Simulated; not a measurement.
# AlIn3Sb4: properties of a relaxed candidate, part 2 of 3

This session takes a relaxed cell of AlIn3Sb4 and sets out to compute bands, density of states and charges, tighten the relaxation, compute its phonons and get its elastic tensor.

DFT PBE, scalar-relativistic, plane waves, PAW. The steps go on from the part before.

**4. Relaxing to 0.001 eV/Å, on the response runs' mesh and smearing**

input.yaml reads:

```yaml
crystal:
  lattice:
    - [-3.2634037, 3.2634037, 6.5252005]
    - [3.2634037, -3.2634037, 6.5252005]
    - [3.2634037, 3.2634037, -6.5252005]
  atoms:
    - { symbol: Al, position: [0.0, 0.0, 0.0] }
    - { symbol: In, position: [0.75, 0.25, 0.5] }
    - { symbol: In, position: [0.5, 0.5, 0.0] }
    - { symbol: In, position: [0.25, 0.75, 0.5] }
    - { symbol: Sb, position: [0.359596, 0.359596, 0.477969] }
    - { symbol: Sb, position: [0.118373, 0.640404, 0.0] }
    - { symbol: Sb, position: [0.881627, 0.881627, 0.522031] }
    - { symbol: Sb, position: [0.640404, 0.118373, 0.0] }
basis:
  ecutwfc: 420
kpoints:
  mp_grid: { grid: [8, 8, 8] }
hamiltonian:
  xc: pbe
scf:
  occupations: { method: fermi_dirac, width: 0.15 }
output:
  forces: true
  stress: true
  eigenvalues: true
relax:
  adjacent_minimum: "off"
  f_tol: 0.001
  max_steps: 60
  cell: { stress_tol: 0.01 }
```

On the command line:

```console
$ dft run input.yaml --threads 4 --pin off --max-ram 8192MiB --backend cpu --events-out ev --progress --plain --runs-dir out
```

Log:

```text
Warning: RAYON_NUM_THREADS=4 ignored (pool sized by the plan → 4); use --threads N
band count auto-derived: 64 (N_el = 102.0; filled up to band 51; 62 by the electrons, moments and atoms)
Engine: dft, aarch64-unknown-linux-gnu
Pseudopotentials: kind: paw
Pseudopotential: Al, paw, valence charge 3, recommended cutoff 420 eV (normal), Al.paw
Pseudopotential: In, paw, valence charge 13, recommended cutoff 420 eV (normal), In.paw
Pseudopotential: Sb, paw, valence charge 15, recommended cutoff 420 eV (normal), Sb.paw
Functional definition: PBE
  parameter kappa = 0.804
  parameter beta = 0.06672455060314922
  exchange = pbe_x(kappa = kappa, mu = beta*pi^2/3)
  correlation = pbe_c(beta = beta)
Crystal: 8 atoms, lattice volume = 277.968 Å³
Basis set: ecut = 420 eV, 5421 PW (Γ), exchange–correlation on 108×108×108 points (8 copies of the dense FFT grid, shifted against one another)
Bands: 64, of which v1, the nominal top of the filled ones, is band 51 counted from 1 (50 counted from 0)
Symmetry: 8 space group operations
Space group: I-42m (ITA 121), of the structure as read, at distance tolerance 6.5e-5 Å
k-points: 59 of 512 (time reversal used)
Non-local potential: Al, projectors of the file, l = 0: 2, l = 1: 2, l = 2: 1
Non-local potential: In, projectors of the file, l = 0: 2, l = 1: 2, l = 2: 2, l = 3: 2
Non-local potential: Sb, projectors of the file, l = 0: 2, l = 1: 2, l = 2: 2, l = 3: 2
PAW form: soft (Blöchl's): semilocal exchange-correlation on the pseudo side does not see the compensation charge
PAW one-centre angular grid: Al, 110 points (default); XC on 64 Gauss nodes
PAW one-centre angular grid: In, 590 points (default); XC on 64 Gauss nodes
PAW one-centre angular grid: Sb, 590 points (default); XC on 64 Gauss nodes
Initial density: superposition of atomic densities (neutral atoms: chi_scale 0, normalization atom), corrected by the library's trained network
Initial wavefunctions: pseudopotential atomic-orbital guess
Functional: x = pbe(κ = 0.804, μ = 0.2195149727645171), c = pbe(β = 0.06672455060314922)
SCF iter   1: F=—  HF=-43270.089422 eV  |F-HF|=—  |Δ(HF+E_count)|=         —  Δρ=1.69e-3  dr2=1.86e-2  ethr=1.77e-3  ⟨swp⟩=8.8  Hψ=16011  notcnv=0
preconditioner: auto → Resta (q_TF=auto, 2.308 Å⁻¹)  ε∞=2.9  [insulator: Δε(μ)=0.509 eV  Ē_g=12.601 eV  σ=0.150 eV  W_gap=0.68  n_scr=60 (ndim 8)  ℏωp=17.5 eV  f_vac=0.098  D(μ)=0.21/eV (n_scr^D=0)  ε∞_Penn≈2.9]
SCF iter   2: F=—  HF=-43270.079080 eV  |F-HF|=—  |Δ(HF+E_count)|=   1.03e-2  Δρ=9.72e-4  dr2=5.38e-3  ethr=1.82e-5  ⟨swp⟩=2.0  Hψ=6196  notcnv=0
SCF iter   3: F=—  HF=-43270.079094 eV  |F-HF|=—  |Δ(HF+E_count)|=   1.32e-5  Δρ=4.68e-4  dr2=7.14e-4  ethr=5.28e-6  ⟨swp⟩=2.0  Hψ=5604  notcnv=0
SCF iter   4: F=—  HF=-43270.079154 eV  |F-HF|=—  |Δ(HF+E_count)|=   6.02e-5  Δρ=1.90e-4  dr2=1.26e-4  ethr=7.00e-7  ⟨swp⟩=2.0  Hψ=5548  notcnv=0
SCF iter   5: F=—  HF=-43270.079279 eV  |F-HF|=—  |Δ(HF+E_count)|=   1.26e-4  Δρ=6.85e-5  dr2=1.28e-5  ethr=1.24e-7  ⟨swp⟩=2.0  Hψ=5716  notcnv=0
SCF iter   6: F=—  HF=-43270.079277 eV  |F-HF|=—  |Δ(HF+E_count)|=   2.50e-6  Δρ=2.78e-5  dr2=1.98e-6  ethr=1.25e-8  ⟨swp⟩=3.0  Hψ=7274  notcnv=0
SCF iter   7: F=-43270.079278 eV  HF=-43270.079278 eV  |F-HF|=1.15e-7  |Δ(HF+E_count)|=   1.55e-6  Δρ=4.16e-6  dr2=5.89e-8  ethr=9.80e-11  ⟨swp⟩=6.6  Hψ=18776  notcnv=0
SCF 1 converged in 7 iterations: F = -43270.079278 eV  dr2 = 5.89e-8
relax step   1: F+E_penalty+E_count = -43270.07927847 eV  Δ(F+E_penalty+E_count) = +0.000e0 eV  max|allowed force component| = 2.660e-3 eV/Å  Δτ_max = 0.0000 Å  P = +0.027 GPa  Ω = 277.968 Å³  (7 SCF iters, dr2 threshold 1.00e-7 eV, accepted)
Crystal: 8 atoms, lattice volume = 278.288 Å³
Initial density: handed on by an earlier stage of this run
Initial wavefunctions: those handed on with the density
iter 1 solved again at ethr=1.32e-8 eV; its pass at ethr=3.10e-3 eV (dr2=1.34e-5 eV) is discarded
SCF iter   1: F=—  HF=-43270.079237 eV  |F-HF|=—  |Δ(HF+E_count)|=         —  Δρ=4.50e-5  dr2=5.21e-6  ethr=1.32e-8  ⟨swp⟩=3.0  Hψ=17785  notcnv=0
preconditioner: auto → Resta (q_TF=auto, 2.308 Å⁻¹)  ε∞=2.9  [insulator: Δε(μ)=0.525 eV  Ē_g=12.586 eV  σ=0.150 eV  W_gap=0.69  n_scr=60 (ndim 8)  ℏωp=17.5 eV  f_vac=0.088  D(μ)=0.20/eV (n_scr^D=0)  ε∞_Penn≈2.9]
SCF iter   2: F=—  HF=-43270.079226 eV  |F-HF|=—  |Δ(HF+E_count)|=   1.09e-5  Δρ=2.65e-5  dr2=1.95e-6  ethr=5.11e-9  ⟨swp⟩=1.0  Hψ=3776  notcnv=0
SCF iter   3: F=—  HF=-43270.079227 eV  |F-HF|=—  |Δ(HF+E_count)|=   6.23e-7  Δρ=4.92e-6  dr2=8.36e-8  ethr=1.92e-9  ⟨swp⟩=2.0  Hψ=4738  notcnv=0
SCF iter   4: F=—  HF=-43270.079227 eV  |F-HF|=—  |Δ(HF+E_count)|=   4.79e-8  Δρ=1.74e-6  dr2=1.35e-8  ethr=8.20e-11  ⟨swp⟩=2.0  Hψ=5626  notcnv=0
SCF iter   5: F=-43270.079227 eV  HF=-43270.079227 eV  |F-HF|=1.24e-9  |Δ(HF+E_count)|=   2.82e-8  Δρ=5.13e-7  dr2=1.14e-9  ethr=2.33e-12  ⟨swp⟩=6.2  Hψ=14210  notcnv=0
SCF 2 converged in 5 iterations: F = -43270.079227 eV  dr2 = 1.14e-9
relax step   2: F+E_penalty+E_count = -43270.07922694 eV  Δ(F+E_penalty+E_count) = +5.153e-5 eV  max|allowed force component| = 4.480e-3 eV/Å  Δτ_max = 0.0010 Å  P = -0.018 GPa  Ω = 278.288 Å³  energy of the carried Pulay correction = -6.023e-5 eV  (5 SCF iters, dr2 threshold 2.38e-9 eV, accepted)
Crystal: 8 atoms, lattice volume = 278.175 Å³
iter 1 solved again at ethr=2.42e-9 eV; its pass at ethr=3.10e-3 eV (dr2=2.47e-6 eV) is discarded
SCF iter   1: F=—  HF=-43270.079262 eV  |F-HF|=—  |Δ(HF+E_count)|=         —  Δρ=2.56e-5  dr2=1.46e-6  ethr=2.42e-9  ⟨swp⟩=3.0  Hψ=17486  notcnv=0
preconditioner: auto → Resta (q_TF=auto, 2.308 Å⁻¹)  ε∞=2.9  [insulator: Δε(μ)=0.527 eV  Ē_g=12.588 eV  σ=0.150 eV  W_gap=0.69  n_scr=60 (ndim 8)  ℏωp=17.5 eV  f_vac=0.088  D(μ)=0.20/eV (n_scr^D=0)  ε∞_Penn≈2.9]
SCF iter   2: F=—  HF=-43270.079261 eV  |F-HF|=—  |Δ(HF+E_count)|=   5.32e-7  Δρ=1.42e-5  dr2=4.35e-7  ethr=1.44e-9  ⟨swp⟩=1.0  Hψ=3776  notcnv=0
SCF iter   3: F=—  HF=-43270.079261 eV  |F-HF|=—  |Δ(HF+E_count)|=   1.43e-8  Δρ=1.83e-6  dr2=1.38e-8  ethr=4.27e-10  ⟨swp⟩=2.0  Hψ=4479  notcnv=0
SCF iter   4: F=—  HF=-43270.079261 eV  |F-HF|=—  |Δ(HF+E_count)|=   6.68e-9  Δρ=6.27e-7  dr2=1.68e-9  ethr=1.35e-11  ⟨swp⟩=2.0  Hψ=5608  notcnv=0
SCF iter   5: F=-43270.079261 eV  HF=-43270.079261 eV  |F-HF|=1.75e-10  |Δ(HF+E_count)|=   2.29e-9  Δρ=1.98e-7  dr2=1.89e-10  ethr=1.23e-12  ⟨swp⟩=4.4  Hψ=11915  notcnv=0
SCF 3 converged in 5 iterations: F = -43270.079261 eV  dr2 = 1.89e-10
relax step   3: F+E_penalty+E_count = -43270.07926109 eV  Δ(F+E_penalty+E_count) = -3.415e-5 eV  max|allowed force component| = 6.774e-4 eV/Å  Δτ_max = 0.0007 Å  P = -0.002 GPa  Ω = 278.175 Å³  energy of the carried Pulay correction = -3.893e-5 eV  (5 SCF iters, dr2 threshold 1.25e-9 eV, accepted)
Initial wavefunctions: pseudopotential atomic-orbital guess (no wavefunctions were taken with the density)
iter 1 solved again at ethr=5.93e-7 eV; its pass at ethr=3.10e-3 eV (dr2=6.05e-4 eV) is discarded
SCF iter   1: F=—  HF=-43270.079298 eV  |F-HF|=—  |Δ(HF+E_count)|=         —  Δρ=1.21e-6  dr2=1.60e-9  ethr=5.93e-7  ⟨swp⟩=3.0  Hψ=25454  notcnv=0
eigensolver tolerance schedule: the retry pair's looser diagonalisation over-reported the residual by 377951.54 of it (diagonalisation noise at an unbounded share of the residual, at the tolerance the schedule requests for it); recorded, not acted on — ethr = c·dr2/N_el stays at c = 1.0e-1
SCF iter   2: F=—  HF=-43270.079292 eV  |F-HF|=—  |Δ(HF+E_count)|=   6.37e-6  Δρ=5.31e-7  dr2=3.35e-10  ethr=1.57e-12  ⟨swp⟩=4.0  Hψ=10604  notcnv=0
SCF iter   3: F=—  HF=-43270.079292 eV  |F-HF|=—  |Δ(HF+E_count)|=  8.73e-11  Δρ=3.22e-7  dr2=1.21e-10  ethr=1.00e-12  ⟨swp⟩=1.0  Hψ=3776  notcnv=0
SCF iter   4: F=—  HF=-43270.079292 eV  |F-HF|=—  |Δ(HF+E_count)|=  1.60e-10  Δρ=4.10e-8  dr2=5.09e-12  ethr=1.00e-12  ⟨swp⟩=1.8  Hψ=3858  notcnv=0
SCF iter   5: F=-43270.079292 eV  HF=-43270.079292 eV  |F-HF|=1.46e-11  |Δ(HF+E_count)|=  1.46e-11  Δρ=2.87e-8  dr2=1.68e-12  ethr=1.00e-12  ⟨swp⟩=8.7  Hψ=17409  notcnv=0
SCF 4 converged in 5 iterations: F = -43270.079292 eV  dr2 = 1.68e-12
relax step   4: F+E_penalty+E_count = -43270.07929166 eV  Δ(F+E_penalty+E_count) = -3.056e-5 eV  max|allowed force component| = 6.759e-4 eV/Å  Δτ_max = 0.0000 Å  P = -0.002 GPa  Ω = 278.175 Å³  stress off target by 1.89e-3 GPa  SCF on the basis re-selected at this cell (its energy is not comparable with the rows above)  (5 SCF iters)
basis re-selected at this cell: Δ(F+E_penalty+E_count) = -3.056e-5 eV, ΔP = -0.000 GPa vs the last step (what re-selecting the basis moved, of the pressure what is left beyond the Pulay correction that the steps carried, after the strain that the cell walked since its last selection, with what the two solves' SCF thresholds leave and, on support functions, any second-order correction that the steps lacked; it is no measure of the basis error at this ecutwfc). This SCF's stress stands 1.89e-3 GPa from its target on what of the cell is left free (relax.cell.stress_tol is 1.00e-2 GPa) and its largest allowed force component is 6.76e-4 eV/Å (relax.f_tol is 1.00e-3 eV/Å): within both
SCF converged after 5 iterations
Free energy (F): -43270.079292 eV
Harris-Foulkes:  -43270.079292 eV  (|F-HF|=1.46e-11)
Internal energy: -43270.056646 eV  (E = F + TS)
E sigma→0 (E₀):  -43270.067969 eV
Entropy (-TS):   -0.022646 eV (-2.831 meV/atom)
Fermi energy:    6.705243 eV
--- Per-component energies (eV) ---
  E_band       = -1053.081822
  E_kinetic    = 1576.129274
  E_local      = -11949.947559  (includes V_loc(G=0)·N_el)
  E_nonlocal   = 2563.049341
  E_hartree    = 5182.651849
  E_xc         = -1236.102247
  E_vxc        = -707.533591  (∫ρ·V_xc dr)
  E_paw        = -31237.929956  (= ΣΔE_a)
  E_vpaw       = -2900.083093  (= ΣTr[D̂ρ^β])
  E_aug_tail   = 0.000069  (compensation charges beyond the density's cutoff)
  E_ewald      = -8167.907418
  E_smearing   = -0.022646  (= −TS)
  E_closure    = 0.000000  (closes the sum)
  Σ components = -43270.079292   (vs F -43270.079292, Δ=0.00e0)
--- Forces (eV/Å), atoms counted from 1 ---
  atom   1  Al     0.00000000     0.00000000    -0.00000000
  atom   2  In     0.00000000     0.00000000     0.00000000
  atom   3  In     0.00000000     0.00000000     0.00000000
  atom   4  In     0.00000000     0.00000000     0.00000000
  atom   5  Sb    -0.00031491    -0.00031491    -0.00067589
  atom   6  Sb     0.00031491    -0.00031491     0.00067589
  atom   7  Sb     0.00031491     0.00031491    -0.00067589
  atom   8  Sb    -0.00031491     0.00031491     0.00067589
  max |Σ_I F_I| component: 2.08e-17 eV/Å
--- Stress (GPa, compression-positive) ---
       -0.001610       0.000000       0.000000
        0.000000      -0.001610       0.000000
       -0.000000       0.000000      -0.001894
  P = ⅓ Tr σ = -0.0017 GPa (-0.017 kbar)
--- Band table (eV; the first three rows and the last of 59) ---
  k-point 0: bands = ["-22.0149", "-22.0140", "-22.0133", "-22.0131", "-22.0131", "-22.0127", "-22.0120", "-22.0120", "-22.0013", "-21.9997", "-21.9985", "-21.9985", "-21.9935", "-21.9932", "-21.9932", "-21.9932", "-21.9931", "-21.9919", "-21.9919", "-21.9916", "-8.0738", "-8.0701", "-8.0701", "-8.0257", "-8.0160", "-8.0160", "-7.9942", "-7.9942", "-7.9935", "-7.9861", "-7.9759", "-7.9623", "-7.9540", "-7.9482", "-7.9457", "-3.9557", "-2.2054", "-2.1743", "-2.1743", "0.8384", "0.9500", "0.9563", "3.7080", "3.7626", "3.8672", "3.8672", "4.3807", "4.3807", "6.2427", "6.3511", "6.3854", "6.3854", "7.6881", "7.8432", "9.3785", "9.3785", "9.4244", "9.8138", "10.1032", "10.4000", "10.4000", "10.6120", "10.6120", "11.2097"]
  k-point 1: bands = ["-22.0147", "-22.0139", "-22.0133", "-22.0131", "-22.0130", "-22.0127", "-22.0121", "-22.0121", "-22.0012", "-21.9996", "-21.9986", "-21.9985", "-21.9934", "-21.9932", "-21.9932", "-21.9931", "-21.9931", "-21.9920", "-21.9920", "-21.9917", "-8.0728", "-8.0692", "-8.0679", "-8.0250", "-8.0179", "-8.0152", "-7.9969", "-7.9948", "-7.9932", "-7.9880", "-7.9765", "-7.9610", "-7.9532", "-7.9492", "-7.9460", "-3.8689", "-2.2780", "-2.2757", "-2.1995", "0.8714", "1.0314", "1.0511", "3.5814", "3.6008", "3.9381", "4.2430", "4.3894", "4.5147", "4.9975", "6.0729", "6.3344", "7.3459", "7.8278", "8.4579", "9.2607", "9.4113", "9.5243", "9.5928", "9.8426", "10.1303", "10.1582", "11.0522", "11.1538", "11.8351"]
  k-point 2: bands = ["-22.0142", "-22.0136", "-22.0134", "-22.0132", "-22.0129", "-22.0127", "-22.0125", "-22.0123", "-22.0010", "-21.9994", "-21.9990", "-21.9987", "-21.9933", "-21.9931", "-21.9930", "-21.9930", "-21.9929", "-21.9921", "-21.9921", "-21.9918", "-8.0722", "-8.0654", "-8.0628", "-8.0269", "-8.0191", "-8.0131", "-8.0028", "-7.9963", "-7.9942", "-7.9925", "-7.9764", "-7.9581", "-7.9515", "-7.9513", "-7.9465", "-3.6185", "-2.4941", "-2.4816", "-2.2393", "0.9703", "1.0995", "1.1762", "3.4641", "3.7223", "3.8810", "3.9769", "4.6020", "4.9182", "4.9700", "5.3742", "6.1655", "7.8598", "8.0705", "8.5710", "8.7911", "9.6654", "9.7713", "9.8431", "9.8767", "10.1471", "10.6737", "11.3116", "11.4820", "12.4001"]
  k-point 58: bands = ["-22.0148", "-22.0144", "-22.0142", "-22.0128", "-22.0128", "-22.0122", "-22.0122", "-22.0115", "-22.0020", "-21.9989", "-21.9985", "-21.9985", "-21.9936", "-21.9936", "-21.9934", "-21.9932", "-21.9927", "-21.9919", "-21.9915", "-21.9915", "-8.0770", "-8.0770", "-8.0532", "-8.0480", "-8.0031", "-8.0031", "-7.9995", "-7.9995", "-7.9938", "-7.9824", "-7.9810", "-7.9615", "-7.9540", "-7.9484", "-7.9444", "-3.3187", "-3.2658", "-2.2016", "-2.2016", "0.8232", "0.8502", "2.6972", "3.0365", "4.3040", "4.3103", "4.3103", "4.4151", "5.0172", "5.0172", "5.2111", "5.2111", "7.5364", "7.7018", "7.8466", "7.8466", "7.9722", "8.3152", "9.0021", "9.0060", "11.5366", "11.5366", "11.6823", "11.6823", "12.1094"]
--- Relaxed structure (3 steps of the walk, 3 accepted, 1 SCFs on fresh bases) ---
  F+E_penalty+E_count = -43270.07929166 eV   max|allowed force component| = 6.759e-4 eV/Å   (the final SCF, on the basis selected at the relaxed cell)
  cell:  # Å, volume = 278.1750 Å³
    - [-3.2645894777943174, 3.2645894777943174, 6.52530623247274]
    - [3.2645894777943174, -3.2645894777943174, 6.52530623247274]
    - [3.2645894777943174, 3.2645894777943174, -6.52530623247274]
  atoms:
    - { symbol: Al, position: [-1.0379645722473893e-21, 3.114916407837494e-21, -5.153367234004908e-35] }
    - { symbol: In, position: [0.75, 0.24999999999999994, 0.49999999999999994] }
    - { symbol: In, position: [0.49999999999999994, 0.49999999999999994, 2.0651084755245947e-34] }
    - { symbol: In, position: [0.24999999999999994, 0.75, 0.49999999999999994] }
    - { symbol: Sb, position: [0.3595536689400816, 0.3595536689400816, 0.4779189841459503] }
    - { symbol: Sb, position: [0.11836531520586868, 0.6404463310599183, 0.0] }
    - { symbol: Sb, position: [0.8816346847941312, 0.8816346847941312, 0.5220810158540496] }
    - { symbol: Sb, position: [0.6404463310599183, 0.11836531520586868, 0.0] }
```

Wall time 2.2 min (4 threads of Arm Neoverse V1, shared host); peak memory 1.2 GiB.

Step by step:

```csv
step,E - E(step 1) (eV/cell),largest force component (eV/Å),pressure (GPa),volume (Å³)
1,0.0000,0.0027,0.03,277.97
2,0.0001,0.0045,-0.02,278.29
3,0.0000,0.0007,0.00,278.17
4,0.0000,0.0007,0.00,278.17
```

Step 1 is the start. Step 4 repeats the geometry before it on a plane-wave basis chosen anew for that cell, so its energy need not be comparable with the rows above.

Lengths and angles in the start's conventional setting:

|  | before | after | change |
| --- | --- | --- | --- |
| a (Å) | 6.527 | 6.529 | 0.0 % |
| b (Å) | 6.527 | 6.529 | 0.0 % |
| c (Å) | 13.050 | 13.051 | 0.0 % |
| volume (Å³/atom) | 34.75 | 34.77 | +0.1 % |
| shortest distance (Å) | 2.710 | 2.710 | 0.0 % |
| space group (0.01 Å) | I-42m | I-42m | same |

The run keeps the 8 symmetry operations of the start, so it could not have lowered the symmetry.

**5. Variant: occupations.method tetrahedron, width left out**

input.yaml reads:

```yaml
crystal:
  lattice:
    - [-3.2645894778, 3.2645894778, 6.5253062325]
    - [3.2645894778, -3.2645894778, 6.5253062325]
    - [3.2645894778, 3.2645894778, -6.5253062325]
  atoms:
    - { symbol: Al, position: [0.0, 0.0, 0.0] }
    - { symbol: In, position: [0.75, 0.25, 0.5] }
    - { symbol: In, position: [0.5, 0.5, 0.0] }
    - { symbol: In, position: [0.25, 0.75, 0.5] }
    - { symbol: Sb, position: [0.3595536689, 0.3595536689, 0.4779189841] }
    - { symbol: Sb, position: [0.1183653152, 0.6404463311, 0.0] }
    - { symbol: Sb, position: [0.8816346848, 0.8816346848, 0.5220810159] }
    - { symbol: Sb, position: [0.6404463311, 0.1183653152, 0.0] }
basis:
  ecutwfc: 420
kpoints:
  mp_grid: { grid: [8, 8, 8] }
hamiltonian:
  xc: pbe
scf:
  occupations: { method: tetrahedron }
output:
  forces: true
  eigenvalues: true
  stress: true
```

On the command line:

```console
$ dft run input.yaml --threads 4 --pin off --max-ram 8192MiB --backend cpu --events-out ev --progress --plain --runs-dir out
```

Log, shortened:

```text
Warning: output.forces, output.stress, relax.cell or npt_langevin: where a Kohn–Sham band that disperses or a degenerate level is filled in part under the method tetrahedron, the forces or the stress that this run publishes need not agree with its energy (scf.occupations.method in the [...]
Warning: RAYON_NUM_THREADS=4 ignored (pool sized by the plan → 4); use --threads N
[...]
[... 3 set-up lines as earlier in the session ...]
[...]
  atom   2  In     0.00000000    -0.00000000     0.00000000
  atom   3  In     0.00000000     0.00000000     0.00000000
  atom   4  In     0.00000000     0.00000000     0.00000000
  atom   5  Sb     0.00058492     0.00058492     0.00050193
  atom   6  Sb    -0.00058492     0.00058492    -0.00050193
  atom   7  Sb    -0.00058492    -0.00058492     0.00050193
  atom   8  Sb     0.00058492    -0.00058492    -0.00050193
[...]
--- Stress (GPa, compression-positive) ---
       -0.024164       0.000000       0.000000
        0.000000      -0.024164       0.000000
        0.000000       0.000000      -0.020046
  P = ⅓ Tr σ = -0.0228 GPa (-0.228 kbar)
--- Band table (eV; the first three rows and the last of 59) ---
[...]
```

Wall time 28 s (4 threads of Arm Neoverse V1, shared host); peak memory 1.1 GiB.

| run | ending | energy change | pressure (GPa) | gap (eV) | force (eV/Å) | cycles | time |
| --- | --- | --- | --- | --- | --- | --- | --- |
| step 4 | converged | 0 | 0.0 | 0.00 | 0.00 | 22 | 2.2 min |
| variant | converged | -0.7 meV/atom (σ→0) | 0.0 | 0.00 | 0.00 | 8 | 28 s |

Changing the smearing moves the energy by -0.7 meV/atom (σ→0 values).

[end of part 2 of 3]
